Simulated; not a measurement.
# CH6BNO: molecular dynamics, part 2 of 2

The plan is to follow the molecule's vibrations and see whether its bonds hold. The start is relaxed first. Runs: 166 steps of 0.5 fs under a Langevin thermostat at 700 K; 166 steps of 0.5 fs at constant energy, with velocities drawn for 500 K; 166 steps of 1 fs under a Nosé-Hoover thermostat at 300 K. SMILES of the start: CB(N)O.

RKS PBE0-D4/STO-3G. Earlier steps stand in the parts before.

### Step 10. What the atoms did

One step in 12; energies are changes from step 0:

| time (fs) | T (K) | potential energy change (meV/atom) | total energy change (meV/atom) |
| --- | --- | --- | --- |
| 0.0 | 500 | 0.0 | 0.00 |
| 6.0 | 214 | 29.9 | 0.26 |
| 12.0 | 204 | 30.9 | 0.23 |
| 18.0 | 300 | 20.8 | 0.09 |
| 24.0 | 144 | 37.0 | 0.23 |
| 30.0 | 316 | 19.2 | 0.15 |
| 36.0 | 327 | 18.1 | 0.21 |
| 42.0 | 326 | 18.1 | 0.15 |
| 48.0 | 267 | 24.2 | 0.14 |
| 54.0 | 223 | 28.9 | 0.22 |
| 60.0 | 212 | 30.0 | 0.19 |
| 66.0 | 251 | 25.9 | 0.17 |
| 72.0 | 357 | 14.9 | 0.14 |
| 78.0 | 291 | 21.8 | 0.20 |
| 83.0 | 302 | 20.7 | 0.19 |

time (fs), T (K) and a bar:
```
      0.0        500 ##############################
      3.5        315 ##############
      7.0        201 ####
     11.0        221 ######
     14.5        226 ######
     18.0        300 #############
     21.5        156 
     25.5        210 #####
     29.0        336 ################
     32.5        282 ###########
     36.0        327 ###############
     39.5        295 ############
     43.5        358 ##################
     47.0        323 ###############
     50.5        169 #
     54.0        223 ######
     57.5        187 ###
     61.5        275 ##########
     65.0        289 ############
     68.5        229 ######
     72.0        357 ##################
     76.0        291 ############
     79.5        329 ###############
     83.0        302 #############
```

### Step 11. Frames from the trajectory

Extended XYZ, with forces in eV/Å:

```xyz
10
time_fs=10.5 T=244 dE=0.2662
B    -0.035   -0.099    0.009    0.995    0.162   -0.641
N    -0.005   -0.113    1.421    1.519    0.197   -0.299
H    -0.663   -0.522    2.067   -1.519   -0.406    0.531
H     0.928   -0.189    1.867    0.033    0.277   -0.169
C     1.395    0.052   -0.771   -1.162   -0.743   -0.244
H     1.945   -0.861   -0.547    0.386   -0.336    0.015
H     1.341    0.104   -1.884   -0.275    0.170    0.854
H     2.009    0.864   -0.407    0.185    0.617    0.176
O    -1.117   -0.249   -0.798   -1.380    0.011   -0.259
H    -2.028   -0.340   -0.326    1.218    0.050    0.036
10
time_fs=21.0 T=174 dE=0.3388
B    -0.012   -0.077   -0.013   -0.427   -0.763    0.950
N     0.029   -0.118    1.442   -0.587    0.340   -2.825
H    -0.731   -0.595    1.945    0.150   -0.040    0.829
H     0.988   -0.170    1.825   -0.371   -0.301    0.617
C     1.362    0.024   -0.722   -0.473    0.426   -2.313
H     2.041   -0.766   -0.439    0.418   -0.545    0.105
H     1.202    0.002   -1.832    0.421   -0.171    0.984
H     1.839    0.963   -0.513    0.611    0.840    0.279
O    -1.132   -0.240   -0.842    0.096    0.129    2.196
H    -1.898   -0.360   -0.161    0.161    0.085   -0.822
10
time_fs=31.0 T=283 dE=0.2270
B    -0.011   -0.116    0.002    0.095   -0.150   -1.440
N     0.020   -0.133    1.376   -1.331   -0.881    3.526
H    -0.736   -0.447    2.043   -0.071    0.494   -1.130
H     0.865   -0.204    1.960    0.823    0.291   -0.574
C     1.369    0.040   -0.728   -0.581   -0.689   -1.998
H     2.111   -0.654   -0.366    0.462   -0.507    0.376
H     1.252   -0.167   -1.827    0.203    0.417    1.052
H     1.776    1.025   -0.602    0.396    0.998   -0.029
O    -1.123   -0.220   -0.798    0.119   -0.006   -0.130
H    -1.953   -0.368   -0.248   -0.115    0.034    0.346
10
time_fs=41.5 T=299 dE=0.2097
B     0.011   -0.164   -0.022    0.159    0.743    0.659
N    -0.025   -0.179    1.407   -0.465   -0.108   -1.499
H    -0.928   -0.106    1.950    1.430   -0.137   -0.024
H     0.894   -0.113    1.868   -0.481    0.109    0.947
C     1.413    0.060   -0.781   -0.973   -0.820   -0.387
H     2.162   -0.520   -0.258    0.673   -0.277    0.057
H     1.417   -0.232   -1.853   -0.175   -0.028    0.710
H     1.726    1.095   -0.753    0.091    0.659    0.187
O    -1.131   -0.202   -0.757    0.502   -0.029   -1.537
H    -1.937   -0.311   -0.194   -0.759   -0.113    0.885
10
time_fs=52.0 T=230 dE=0.2800
B     0.053   -0.152   -0.026   -0.563   -0.010   -0.284
N    -0.047   -0.229    1.402    0.409    0.688    0.600
H    -0.888    0.118    1.897   -0.746   -0.339   -0.332
H     0.711    0.007    2.080    0.497   -0.340   -0.828
C     1.438    0.052   -0.793   -0.595    0.101    0.317
H     2.329   -0.327   -0.294   -0.016   -0.289    0.327
H     1.425   -0.356   -1.805   -0.066    0.028   -0.207
H     1.578    1.136   -0.859    0.122    0.177   -0.304
O    -1.159   -0.193   -0.757    1.476    0.048    1.149
H    -1.824   -0.238    0.009   -0.518   -0.065   -0.437
10
time_fs=62.0 T=283 dE=0.2263
B     0.046   -0.137   -0.021    0.119   -0.023    0.614
N    -0.059   -0.241    1.386    1.408    0.036   -0.660
H    -0.967    0.010    1.766   -0.711    0.129    1.115
H     0.754    0.000    1.979   -0.310   -0.004    0.314
C     1.429    0.054   -0.794   -0.822    0.357    0.201
H     2.316   -0.258   -0.232   -0.077    0.057    0.022
H     1.394   -0.473   -1.734    0.175   -0.618   -0.587
H     1.531    1.108   -1.088    0.197    0.035    0.304
O    -1.121   -0.183   -0.718   -1.061    0.077   -1.114
H    -1.955   -0.220   -0.117    1.082   -0.045   -0.209
10
time_fs=72.5 T=359 dE=0.1469
B     0.035   -0.119   -0.006    0.055    0.212    0.295
N    -0.049   -0.230    1.400    0.497    0.131   -0.310
H    -0.913   -0.299    1.958   -0.203    0.013   -0.068
H     0.765   -0.037    1.987    0.440   -0.052    0.427
C     1.379    0.048   -0.812    1.132    0.999    2.190
H     2.215   -0.159   -0.120   -0.079    0.030   -0.296
H     1.464   -0.659   -1.599   -0.029   -0.815   -1.329
H     1.575    1.067   -1.193   -0.409   -0.354   -0.087
O    -1.094   -0.168   -0.750   -1.886   -0.248   -0.090
H    -1.876   -0.278   -0.089    0.483    0.083   -0.733
10
time_fs=83.0 T=302 dE=0.2067
B     0.016   -0.086    0.012   -0.472   -0.625   -0.245
N    -0.005   -0.197    1.437   -1.485   -0.820    0.330
H    -0.809   -0.635    1.976    0.516    0.773   -0.832
H     0.822   -0.279    2.050    0.472    0.172   -0.469
C     1.384    0.028   -0.776    0.021    1.825    0.772
H     2.277   -0.043   -0.128   -0.353    0.166   -0.373
H     1.432   -0.727   -1.522    0.168   -1.333   -0.927
H     1.402    0.975   -1.356    0.290   -0.270    0.493
O    -1.124   -0.160   -0.813    1.289    0.100    1.016
H    -1.908   -0.333   -0.207   -0.447    0.011    0.235
```

Reading of run 2. The temperature starts at 500 K and averages 276 K in the second half, where it ranges from 159 to 361 K; a mean near half the start is what vibrations about a minimum give, since they share energy equally between motion and strain. The total energy strays from its start by at most 0.30 meV/atom, 1.1 % of the mean kinetic energy, which is good for a step of 0.5 fs. No bond forms or breaks.

### Step 12. Run 3

166 steps of 1 fs under a Nosé-Hoover thermostat at 300 K, starting from the last frame of an earlier run, with new velocities.

The input, input.yaml:

```yaml
crystal:
  periodic: [false, false, false]
  atoms:
    - { symbol: B, position_ang: [0.016423, -0.086406, 0.01202] }
    - { symbol: "N", position_ang: [-0.004914, -0.197195, 1.437008] }
    - { symbol: H, position_ang: [-0.808582, -0.635227, 1.976276] }
    - { symbol: H, position_ang: [0.822407, -0.279271, 2.050449] }
    - { symbol: C, position_ang: [1.383935, 0.02813, -0.776122] }
    - { symbol: H, position_ang: [2.277426, -0.042455, -0.128265] }
    - { symbol: H, position_ang: [1.432413, -0.726896, -1.521513] }
    - { symbol: H, position_ang: [1.401811, 0.974618, -1.356438] }
    - { symbol: O, position_ang: [-1.123617, -0.160278, -0.813093] }
    - { symbol: H, position_ang: [-1.907771, -0.332587, -0.206699] }
basis:
  gaussian: { orbitals: STO-3G }
hamiltonian:
  xc: pbe0
  dispersion: d4
md:
  timestep: 1.0
  n_steps: 166
  ensemble: nvt_nose_hoover
  temperature: 300.0
  initial_velocities: maxwell_boltzmann
  seed: 482023
```

Run with:

```sh
$ dft run input.yaml --threads 1 --pin off --max-ram 2048MiB --backend cpu --events-out ev --progress --plain --runs-dir out
```

The log of the run, shortened:

```text
Warning: RAYON_NUM_THREADS=1 ignored (pool sized by the plan → 1); use --threads N
[...]
Functional definition: PBE0
[...]
390 factors; integrals over basis functions are off by at most 1.8e-5 eV
[...]
mean field -5275.38254693 eV, -193.8667328168 hartree, gradient 1.1e-5 eV, S^2 0.000000; 0 other end points of the search recorded, 0 dependent functions left out
[...]
reference -5275.38256459 eV, -193.8667334661 hartree; 16, 16 occupied and 10, 10 virtual orbitals, 390 factors
md step     0: t =     0.00 fs  T =   300.0 K  F+E_penalty+E_count = -5275.49711569 eV  E_kin = 0.310224 eV  conserved = -5275.18689170 eV  (21 SCF iters)
[...]
md step    20: t =    20.00 fs  T =   268.8 K  F+E_penalty+E_count = -5275.45799736 eV  E_kin = 0.278012 eV  conserved = -5275.18184583 eV  (24 SCF iters, 3 dispersion substeps)
[...]
md step    40: t =    40.00 fs  T =   293.6 K  F+E_penalty+E_count = -5275.48596796 eV  E_kin = 0.303654 eV  conserved = -5275.18964862 eV  (25 SCF iters, 3 dispersion substeps)
[...]
md step    60: t =    60.00 fs  T =   272.3 K  F+E_penalty+E_count = -5275.45043817 eV  E_kin = 0.281572 eV  conserved = -5275.18619118 eV  (25 SCF iters, 3 dispersion substeps)
[...]
md step    80: t =    80.00 fs  T =   210.0 K  F+E_penalty+E_count = -5275.37091346 eV  E_kin = 0.217140 eV  conserved = -5275.18526369 eV  (26 SCF iters, 3 dispersion substeps)
md step    81: t =    81.00 fs  T =   148.5 K  F+E_penalty+E_count = -5275.30001082 eV  E_kin = 0.153522 eV  conserved = -5275.17857843 eV  (26 SCF iters, 3 dispersion substeps)
```

### Step 13. More of the same log: dynamics from the last frame of an earlier run

The log, continued, shortened:

```text
md step    82: t =    82.00 fs  T =   169.0 K  F+E_penalty+E_count = -5275.32294025 eV  E_kin = 0.174756 eV  conserved = -5275.18082505 eV  (26 SCF iters, 3 dispersion substeps)
[...]
md step   103: t =   103.00 fs  T =   255.1 K  F+E_penalty+E_count = -5275.39130587 eV  E_kin = 0.263825 eV  conserved = -5275.18426298 eV  (26 SCF iters, 3 dispersion substeps)
[...]
md step   124: t =   124.00 fs  T =   288.1 K  F+E_penalty+E_count = -5275.39530306 eV  E_kin = 0.297880 eV  conserved = -5275.18399944 eV  (26 SCF iters, 3 dispersion substeps)
[...]
md step   145: t =   145.00 fs  T =   333.9 K  F+E_penalty+E_count = -5275.39875586 eV  E_kin = 0.345316 eV  conserved = -5275.18455286 eV  (26 SCF iters, 3 dispersion substeps)
[...]
Atom 0 at    -0.017457    -0.201483    -0.025729 Å, force     0.946940     1.084558     1.078705 eV/Å
Atom 1 at     0.010087    -0.106667     1.416828 Å, force    -0.956841    -0.796356     0.296601 eV/Å
Atom 2 at    -0.668583    -0.388861     2.183333 Å, force    -0.008945     0.315173    -1.490681 eV/Å
Atom 3 at     0.917092    -0.062970     1.897280 Å, force     0.689253     0.101250    -0.280107 eV/Å
Atom 4 at     1.404283     0.047798    -0.733701 Å, force    -1.144152    -2.642343    -1.243001 eV/Å
Atom 5 at     2.154842    -0.751435    -0.594936 Å, force    -0.557002    -0.142392     0.128794 eV/Å
Atom 6 at     1.224184     0.094798    -1.818942 Å, force     0.319368     0.341322     0.169243 eV/Å
Atom 7 at     1.906590     0.906810    -0.403573 Å, force     0.621570     2.153693     0.574961 eV/Å
Atom 8 at    -1.154928    -0.210671    -0.821686 Å, force     0.148160    -0.448989     1.374480 eV/Å
Atom 9 at    -1.907006    -0.298536    -0.133199 Å, force    -0.058351     0.034085    -0.608994 eV/Å
Dipole moment:    -0.151472    -0.137870     0.486131 e Å
```

It took 3.8 min on 1 thread of Arm Neoverse V1, shared host; peak memory 0.083 GiB.

### Step 14. Frames and traces

The trajectory, every 9 steps (energies from step 0):

| time (fs) | T (K) | potential energy change (meV/atom) | conserved energy change (meV/atom) |
| --- | --- | --- | --- |
| 0.0 | 300 | 0.0 | 0.00 |
| 9.0 | 262 | 3.7 | -0.21 |
| 18.0 | 332 | -3.6 | -0.44 |
| 27.0 | 247 | 5.5 | -0.31 |
| 36.0 | 266 | 3.9 | -0.12 |
| 45.0 | 248 | 6.2 | -0.07 |
| 54.0 | 265 | 4.9 | -0.05 |
| 63.0 | 200 | 12.5 | 0.24 |
| 72.0 | 224 | 10.9 | 0.51 |
| 81.0 | 148 | 19.7 | 0.83 |
| 90.0 | 231 | 12.1 | 0.85 |
| 99.0 | 302 | 5.5 | 0.53 |
| 108.0 | 265 | 10.2 | 0.23 |
| 117.0 | 361 | 1.1 | -0.08 |
| 126.0 | 328 | 6.3 | 0.13 |
| 135.0 | 344 | 6.6 | 0.28 |
| 144.0 | 358 | 6.9 | 0.02 |
| 153.0 | 364 | 8.2 | -0.14 |
| 162.0 | 356 | 11.2 | -0.13 |
| 166.0 | 326 | 15.6 | 0.22 |

time (fs), T (K) and a bar:
```
      0.0        300 ###################
      7.0        193 ##
     14.0        236 #########
     22.0        280 ################
     29.0        245 ###########
     36.0        266 ##############
     43.0        178 
     51.0        249 ###########
     58.0        305 ####################
     65.0        242 ##########
     72.0        224 #######
     79.0        274 ###############
     87.0        366 ##############################
     94.0        216 ######
    101.0        282 #################
    108.0        265 ##############
    115.0        319 ######################
    123.0        249 ###########
    130.0        275 ###############
    137.0        322 #######################
    144.0        358 #############################
    152.0        320 #######################
    159.0        303 ####################
    166.0        326 ########################
```

Maxima of the velocity power spectrum (cm⁻¹, relative height; resolution about 400 cm⁻¹): 450 (100), 1000 (69), 1710 (99), 3520 (71).

### Step 15. Positions and forces

Extended XYZ, with forces in eV/Å:

```xyz
10
time_fs=21.0 T=292 dE=0.0079
B     0.032   -0.152    0.006   -0.582    0.094    0.215
N    -0.040   -0.219    1.410    1.462   -0.206   -0.543
H    -0.807   -0.081    2.050   -1.421    0.017    0.396
H     0.835   -0.251    1.941    0.512    0.061    0.250
C     1.366    0.045   -0.775    0.345    1.016   -0.686
H     2.284   -0.098   -0.193   -0.045    0.548    0.111
H     1.453   -0.637   -1.616   -0.166   -0.309   -0.403
H     1.288    1.079   -1.235    0.703   -1.136    0.694
O    -1.088   -0.157   -0.787   -1.165   -0.273    0.700
H    -1.871   -0.296   -0.134    0.358    0.189   -0.733
10
time_fs=42.0 T=193 dE=0.1236
B     0.020   -0.143   -0.027    0.052    0.411    0.241
N    -0.020   -0.239    1.401   -0.624    0.560    0.542
H    -0.967   -0.171    1.896    1.448   -0.110   -0.465
H     0.773    0.062    2.031   -0.772   -0.409   -0.653
C     1.428    0.068   -0.790    0.066   -2.444   -0.935
H     2.212   -0.280   -0.102    0.222    0.934    0.144
H     1.628   -0.641   -1.678   -1.047    1.386    1.195
H     1.578    1.099   -1.150    0.192   -0.206    0.328
O    -1.149   -0.178   -0.745    0.853    0.044   -1.186
H    -1.962   -0.123   -0.173   -0.391   -0.166    0.790
10
time_fs=62.0 T=187 dE=0.1402
B     0.009   -0.080   -0.034    0.085   -0.800    0.871
N    -0.008   -0.180    1.362    1.140    0.174    0.294
H    -0.821   -0.505    1.882   -0.592   -0.092    0.779
H     0.882   -0.166    1.911   -0.770   -0.124   -0.188
C     1.417    0.038   -0.716   -0.076   -2.227   -3.150
H     2.283   -0.427   -0.200   -0.551    0.980    0.374
H     1.394   -0.587   -1.696   -0.176    1.367    1.629
H     1.569    1.060   -1.044    0.826    0.537    0.048
O    -1.151   -0.184   -0.756   -0.637   -0.314   -0.335
H    -1.922   -0.470   -0.139    0.752    0.499   -0.322
10
time_fs=83.0 T=242 dE=0.0908
B    -0.005   -0.120   -0.014    0.168   -0.385    1.139
N     0.006   -0.160    1.454   -0.819    0.303   -2.974
H    -0.838   -0.278    2.042    0.141   -0.166    0.049
H     0.875   -0.456    1.892    0.591   -0.038    0.732
C     1.375    0.050   -0.779    1.180   -1.186    0.382
H     2.190   -0.479   -0.216   -0.465    1.215   -0.035
H     1.487   -0.437   -1.766   -0.876    0.472    0.056
H     1.572    1.131   -0.895    0.444   -0.427    0.091
O    -1.122   -0.207   -0.810    0.403    0.351    0.243
H    -1.914   -0.204   -0.200   -0.766   -0.139    0.318
10
time_fs=104.0 T=250 dE=0.1148
B     0.037   -0.191   -0.014   -0.044    0.845    1.404
N    -0.030   -0.198    1.412    0.639    0.384    0.237
H    -0.946   -0.164    1.929    0.809    0.059   -0.175
H     0.796    0.159    1.977   -1.215   -0.666   -0.505
C     1.362    0.052   -0.780    1.115    1.117    1.060
H     2.201   -0.532   -0.410    0.470    0.415    0.800
H     1.292   -0.313   -1.758   -0.566   -0.294   -2.448
H     1.597    1.157   -0.824    0.055   -1.389    0.121
O    -1.089   -0.178   -0.771   -1.605   -0.426    0.234
H    -1.871   -0.212   -0.103    0.342   -0.045   -0.728
10
time_fs=124.0 T=288 dE=0.1018
B     0.014   -0.064   -0.012    1.132   -1.192    0.512
N    -0.034   -0.211    1.411   -1.807    0.049   -1.540
H    -0.963   -0.166    1.876    0.171   -0.083    0.096
H     0.686    0.065    2.051    1.503    0.381    0.920
C     1.445    0.031   -0.800   -1.796    2.064    0.633
H     2.224   -0.638   -0.511    0.808   -0.528    1.282
H     1.317   -0.220   -1.825   -0.585   -0.023   -1.588
H     1.799    1.093   -0.777    0.098   -0.962    0.075
O    -1.137   -0.214   -0.746    0.256    0.115   -0.664
H    -1.939   -0.403   -0.161    0.221    0.178    0.273
10
time_fs=145.0 T=334 dE=0.0984
B    -0.009   -0.105   -0.030    1.606    0.124    0.868
N    -0.003   -0.122    1.376    0.888   -0.770    1.979
H    -0.814   -0.387    1.964   -0.448    0.121   -0.302
H     0.848   -0.406    1.939   -0.546    0.706   -0.962
C     1.375    0.050   -0.757   -0.976   -1.536   -1.578
H     2.011   -0.720   -0.392    1.086   -1.042    0.664
H     1.377   -0.110   -1.853   -0.409    0.427    0.512
H     1.854    0.956   -0.535    0.864    1.982    0.332
O    -1.109   -0.234   -0.754   -2.068    0.079   -1.726
H    -1.938   -0.295   -0.185    0.002   -0.090    0.214
10
time_fs=166.0 T=326 dE=0.1556
B    -0.018   -0.202   -0.026    0.947    1.085    1.079
N     0.010   -0.107    1.417   -0.957   -0.796    0.297
H    -0.669   -0.389    2.183   -0.009    0.315   -1.491
H     0.917   -0.063    1.897    0.689    0.101   -0.280
C     1.404    0.048   -0.734   -1.144   -2.642   -1.243
H     2.155   -0.751   -0.595   -0.557   -0.142    0.129
H     1.224    0.095   -1.819    0.319    0.341    0.169
H     1.907    0.907   -0.404    0.622    2.154    0.575
O    -1.155   -0.211   -0.822    0.148   -0.449    1.375
H    -1.907   -0.298   -0.133   -0.058    0.034   -0.609
```

Reading of run 3. Against a set 300 K the second half averages 295 K with a spread of 46 K. The conserved energy strays from its start by at most 1.28 meV/atom, 4.5 % of the mean kinetic energy, fair for a step of 1 fs. No bond forms or breaks.

### Step 16. Results

What follows sums up all 2 parts.

| quantity | value |
| --- | --- |
| relaxation of the start | 23 moves, 1.094 eV lower |
| run 1: length | 166 steps of 0.5 fs |
| run 1: temperature, first and last step | 630 and 278 K |
| run 1: temperature, second half | mean 382 K, from 232 to 554 K |
| run 1: potential energy, second half | +33 meV/atom from this run's first step |
| run 1: bonds formed or broken | 0 |
| run 2: length | 166 steps of 0.5 fs |
| run 2: temperature, first and last step | 500 and 302 K |
| run 2: temperature, second half | mean 276 K, from 159 to 361 K |
| run 2: potential energy, second half | +23 meV/atom from this run's first step |
| run 2: largest change of the total energy | 0.30 meV/atom |
| run 2: bonds formed or broken | 0 |
| run 3: length | 166 steps of 1 fs |
| run 3: temperature, first and last step | 300 and 326 K |
| run 3: temperature, second half | mean 295 K, from 184 to 385 K |
| run 3: potential energy, second half | +10 meV/atom from this run's first step |
| run 3: largest change of the conserved energy | 1.28 meV/atom |
| run 3: bonds formed or broken | 0 |

What this shows: Mean temperatures of the second halves: 382 K, 276 K, 295 K. No bond formed or broke in any run. Averages from a run of 166 fs with 10 atoms are rough. The nuclei move classically, without zero-point motion, which matters most for hydrogen. The basis is very small, so the numbers are rough.
